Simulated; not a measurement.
A first try at a single point in a Gaussian basis of CH4F3NSi, SMILES N[SiH2]C(F)(F)F, using the program's Python interface.

`energy_ch4f3nsi.py`:
```python
# -*- coding: utf-8 -*-
"""Electronic structure of the CH4F3NSi molecule."""

import dft
import numpy as np

GEOMETRY = """
N    -1.71680   -0.18740    0.13720
Si   -0.15750    0.53720    0.10840
C     1.33310   -0.54390    0.05480
F     1.29690   -1.38780   -1.00970
F     2.47610    0.18070   -0.05540
F     1.45520   -1.31200    1.16680
H    -2.41700    0.55060    0.13480
H    -1.85800   -0.71130   -0.72420
H    -0.24570    1.41560   -1.08640
H    -0.16630    1.45840    1.27370
"""

molecule = dft.Crystal.molecule()
for line in GEOMETRY.strip().splitlines():
    symbol, *xyz = line.split()
    molecule = molecule.atom(symbol, [float(v) for v in xyz])

setup = molecule.calculation().basis(gaussian="6-31G*").correlation("MP2").spin("collinear", total=3).forces()
trace = []
res = setup.session().plan().execute(on_event=trace.append)
data = res.report
for event in trace:
    if event["event"] == "mean_field_evaluation" and event["data"]["evaluation"] <= 25:
        print("pass {evaluation:3d}  E = {energy_ev:.6f} eV  gradient {gradient_ev:.1e}".format(**event["data"]))

print(f"E = {data['free_energy_ev']:.6f} eV = {data['free_energy_ev'] / 27.211386246:.7f} Ha")
print("converged:", data["converged"], " doubts:", data["published_state_doubts"] or "none")

print("correlation energy", round(data["free_energy_ev"] - data["reference_energy_ev"], 5), "eV")
cluster = data["correlation"].get("coupled_cluster")
if cluster:
    print("cycles", cluster["cycles"], " T1 diagnostic", round(cluster["t1_diagnostic"], 4), " largest double", round(cluster["largest_double"], 4))

field = data["mean_field"]
print("<S^2> =", round(abs(field["state"]["spin_squared"]), 4), " all-electron relativity setting:", field["relativity"])
print("passes:", field["passes"])
if "symmetry" in field:
    print("occupied orbitals by irrep:", field["symmetry"]["occupied"])

symbols = [site.symbol for site in molecule.cartesian_sites]
forces = np.array(data["forces_ev_ang"])
print("largest force", round(float(np.linalg.norm(forces, axis=1).max()), 4), "eV/A, rms", round(float(np.sqrt((forces ** 2).mean())), 4))

charges = data["charge_distribution"]
dipole = np.array(charges["dipole_moment_e_ang"]) * 4.803205
print("dipole (D): {:.3f} {:.3f} {:.3f}, length {:.3f}".format(*dipole, np.linalg.norm(dipole)))
print("atom  Mulliken   Lowdin")
for symbol, m, l in zip(symbols, charges["mulliken_charges_e"], charges["lowdin_charges_e"]):
    print(f"{symbol:4s} {m:9.3f} {l:8.3f}")
```

Output of `python energy_ch4f3nsi.py`:
```text
Traceback (most recent call last):
  File "energy_ch4f3nsi.py", line 27, in <module>
    res = setup.session().plan().execute(on_event=trace.append)
          ~~~~~~~~~~~~~^^
  ...
dft.GaussianBasisError: a molecule whose nuclei and cores have a total charge of 58 cannot have a net charge of 0 together with 3 unpaired electrons
```
(Library frames cut from the traceback.)

Why does it end like this?

The fault: the count of unpaired electrons doesn't fit the count of electrons. The change:

```diff
--- before
+++ after
@@ -24,3 +24,3 @@
 
-setup = molecule.calculation().basis(gaussian="6-31G*").correlation("MP2").spin("collinear", total=3).forces()
+setup = molecule.calculation().basis(gaussian="6-31G*").correlation("MP2").forces()
 trace = []
```

With that change:

```console
$ python energy_ch4f3nsi.py
pass   1  E = -18549.957363 eV  gradient 4.8e+01
pass   2  E = -18550.026555 eV  gradient 4.8e+01
pass   3  E = -18553.456023 eV  gradient 2.9e+01
pass   4  E = -18554.830423 eV  gradient 3.6e+00
pass   5  E = -18554.878431 eV  gradient 9.4e-01
pass   6  E = -18554.878590 eV  gradient 9.4e-01
pass   7  E = -18554.882220 eV  gradient 9.6e-01
pass   8  E = -18554.885138 eV  gradient 2.7e-01
pass   9  E = -18554.885433 eV  gradient 9.2e-02
pass  10  E = -18554.885469 eV  gradient 3.5e-05
pass  11  E = -18554.885470 eV  gradient 2.9e-03
pass  12  E = -18554.885470 eV  gradient 2.9e-06
pass  13  E = -18554.885470 eV  gradient 1.5e-05
pass  14  E = -18554.885470 eV  gradient 8.6e-07
pass  15  E = -18554.885470 eV  gradient 8.8e-07
pass  16  E = -18554.787765 eV  gradient 4.0e-01
pass  17  E = -18554.885470 eV  gradient 8.8e-07
E = -18578.885124 eV = -682.7614351 Ha
converged: True  doubts: none
correlation energy -23.99965 eV
<S^2> = 0.0  all-electron relativity setting: none
passes: {'evaluations': 13, 'products': 35}
occupied orbitals by irrep: [{'A': 29}, {'A': 29}]
largest force 3.4004 eV/A, rms 0.7496
dipole (D): -1.716 1.105 -1.131, length 2.333
atom  Mulliken   Lowdin
N       -0.929   -0.559
Si       0.626    0.308
C        0.694   -0.142
F       -0.295    0.015
F       -0.290    0.023
F       -0.288    0.022
H        0.357    0.257
H        0.347    0.248
H       -0.121   -0.096
H       -0.101   -0.076
```

Total energies depend on the basis set; only differences at equal settings carry meaning. The geometry is a force-field or estimated start, not a minimum of this method, and the basis set is short of its limit. The Löwdin charges here are taken after orthogonalising the functions within each atom; they differ from plain Löwdin charges, and their signs can be unphysical. Inner cores stay frozen, so this is valence correlation. S² is that of the Hartree-Fock reference. Early passes use coarser integrals and grids, so their energies can't be compared with the last. Run time: 5.2 s on 1 thread of Arm Neoverse V1, on a shared host, peak memory 0.29 GiB.
